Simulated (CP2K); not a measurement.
# GFN1-xTB run of AlClOF (SMILES [O][Al]([F])[Cl])

What is the vertical ionisation energy of AlClOF at GFN1-xTB? 

The calculation is run with CP2K 2026.2.

4 further runs of the same task are left out: 3 that didn't finish, 1 set aside as unsound or not needed. Runs told in other sessions of the task aren't counted.

## 1. The molecule

AlClOF: 4 atoms, total charge 0, spin state doublet. SMILES: `[O][Al]([F])[Cl]`. The shape is that of a PBE0-D4/def2-TZVP optimisation.

Bond lengths: O1–Al2 1.724 Å, Al2–F3 1.632 Å, Al2–Cl4 2.063 Å. Angles: O1–Al2–F3 118.6°, O1–Al2–Cl4 118.4°, F3–Al2–Cl4 122.9°.

## 2. A single-point energy at GFN1-xTB

molecule.inp

```
&GLOBAL
  PROJECT_NAME molecule
  RUN_TYPE ENERGY
  PRINT_LEVEL MEDIUM
&END

&FORCE_EVAL
  METHOD Quickstep
  &DFT
    MULTIPLICITY 2
    SPIN_POLARIZED T
    &QS
      METHOD XTB
      EPS_DEFAULT 1.0E-10
      &XTB
        GFN_TYPE 1
        CHECK_ATOMIC_CHARGES F
      &END
    &END
    &POISSON
      PERIODIC NONE
      POISSON_SOLVER ANALYTIC
    &END
    &SCF
      SCF_GUESS ATOMIC
      EPS_SCF 1.0E-07
      MAX_SCF 30
      &OT
        MINIMIZER DIIS
        PRECONDITIONER FULL_SINGLE_INVERSE
      &END
      &OUTER_SCF
        EPS_SCF 1.0E-07
        MAX_SCF 10
      &END
    &END
    &PRINT
      &MOMENTS
        PERIODIC F
        REFERENCE COM
        MAX_MOMENT 1
      &END
      &MO_CUBES
        NLUMO 1
        NHOMO -1
        WRITE_CUBE F
      &END
      &HIRSHFELD OFF
      &END
    &END
  &END
  &SUBSYS
    &CELL
      ABC 10.3 10.8 10.3
      PERIODIC NONE
    &END
    &COORD
      UNIT bohr
      O      1.8770650     1.1181509     2.4468174
      Al     0.1169740    -0.1799019     0.0315584
      F      0.5255328    -3.1581103    -0.6593254
      Cl    -2.4145031     2.1059108    -1.8574118
    &END
    &TOPOLOGY
      &CENTER_COORDINATES
      &END
    &END
  &END
&END
```

Command:

```sh
$ OMP_NUM_THREADS=1 cp2k.psmp -i molecule.inp -o molecule.out
```

Standard output:

```text
CP2K| version string:                                       CP2K version 2026.2
[...]
 GLOBAL| Method name                                                        CP2K
[...]
 GLOBAL| Run type                                                         ENERGY
[...]
                             - Atoms:                                          4
[...]
                             - Spherical basis functions:                     26
[...]
 Number of electrons:                                                         12
[...]
     1 OT DIIS     0.80E-01    0.0     0.09472111       -14.9256110090 -1.49E+01
[...]
    21 OT DIIS     0.80E-01    0.0     0.00000006       -15.4389739656 -3.42E-12
  *** SCF run converged in    21 steps ***
[...]
 TB_DIPOLE| Moment [Debye]         -2.85731586       1.53142939      -2.53231371
 TB_DIPOLE| Derivative [a.u.]       0.00000000       0.00000000       0.00000000
[...]
 ENERGY| Total FORCE_EVAL ( QS ) energy [hartree]            -15.438973965620654
[...]
```

Run time: 1.1 s. Hardware: 1 thread of Arm Neoverse V1, shared host.

## 3. The singlet cation at the same level

mol.inp

```
&global
    project mol
    run_type ENERGY
    print_level MEDIUM
&end

&force_eval
    method QS
    &dft
        charge 1
        multiplicity 1
        &qs
            method XTB
            eps_default 1.0E-10
            &xtb
                gfn_type 1
                check_atomic_charges F
            &end
        &end
        ! isolated system
        &poisson
            periodic NONE
            poisson_solver ANALYTIC
        &end
        &scf
            scf_guess ATOMIC
            eps_scf 1.0E-07
            max_scf 30
            &ot ON
                minimizer DIIS
                preconditioner FULL_SINGLE_INVERSE
            &end
            &outer_scf
                eps_scf 1.0E-07
                max_scf 10
            &end
        &end
        &print
            &moments
                periodic F
                reference COM
                max_moment 1
            &end
            &mo_cubes
                nlumo 1
                nhomo -1
                write_cube F
            &end
            &hirshfeld OFF
            &end
        &end
    &end
    ! structure
    &subsys
        &cell
            abc [angstrom] 10.3 10.8 10.3
            periodic NONE
        &end
        &coord
            UNIT bohr
            O      1.8770650     1.1181509     2.4468174
            Al     0.1169740    -0.1799019     0.0315584
            F      0.5255328    -3.1581103    -0.6593254
            Cl    -2.4145031     2.1059108    -1.8574118
        &end
        &topology
            &center_coordinates
            &end
        &end
    &end
&end
```

Command:

```sh
$ OMP_NUM_THREADS=1 cp2k.psmp -i mol.inp > mol.out 2>&1
```

Standard output:

```text
CP2K| version string:                                       CP2K version 2026.2
[...]
 GLOBAL| Method name                                                        CP2K
[...]
 GLOBAL| Run type                                                         ENERGY
[...]
                             - Atoms:                                          4
[...]
                             - Spherical basis functions:                     26
[...]
 Number of electrons:                                                         22
[...]
     1 OT DIIS     0.80E-01    0.0     0.16350041       -13.9879351528 -1.40E+01
[...]
     5 OT DIIS     0.80E-01    0.0     0.00000009       -14.8088715498 -7.64E-13
  *** SCF run converged in     5 steps ***
[...]
 TB_DIPOLE| Moment [Debye]         -3.37258541       2.65995300      -2.66369045
 TB_DIPOLE| Derivative [a.u.]       0.00000000       0.00000000       0.00000000
[...]
 ENERGY| Total FORCE_EVAL ( QS ) energy [hartree]            -14.808871549841703
[...]
```

Wall time 1.1 s (1 thread of Arm Neoverse V1, shared host).

## 4. Results

Level: GFN1-xTB.

```
                                                 quantity         value
                             doublet AlClOF: total energy  -15.43897 Eh
doublet AlClOF: dipole moment (from atomic charges alone)        4.11 D
       doublet AlClOF: HOMO energy (highest over α and β)     -13.69 eV
                        doublet AlClOF: dispersion energy  -2.42 kJ/mol
                             singlet cation: total energy  -14.80887 Eh
                              singlet cation: HOMO energy     -20.69 eV
                        singlet cation: dispersion energy  -2.42 kJ/mol
       vertical ionisation energy (to the singlet cation)     17.146 eV
```

What this shows: The vertical ionisation energy comes to 17.15 eV (1654 kJ/mol). Only the singlet of the ionised species was computed; a triplet could lie lower. xTB total energies overstate such differences by several eV unless an empirical shift is taken off; none is applied here. The dipole (doublet AlClOF) comes from point charges on the atoms alone, without atomic dipoles, so it is partial.
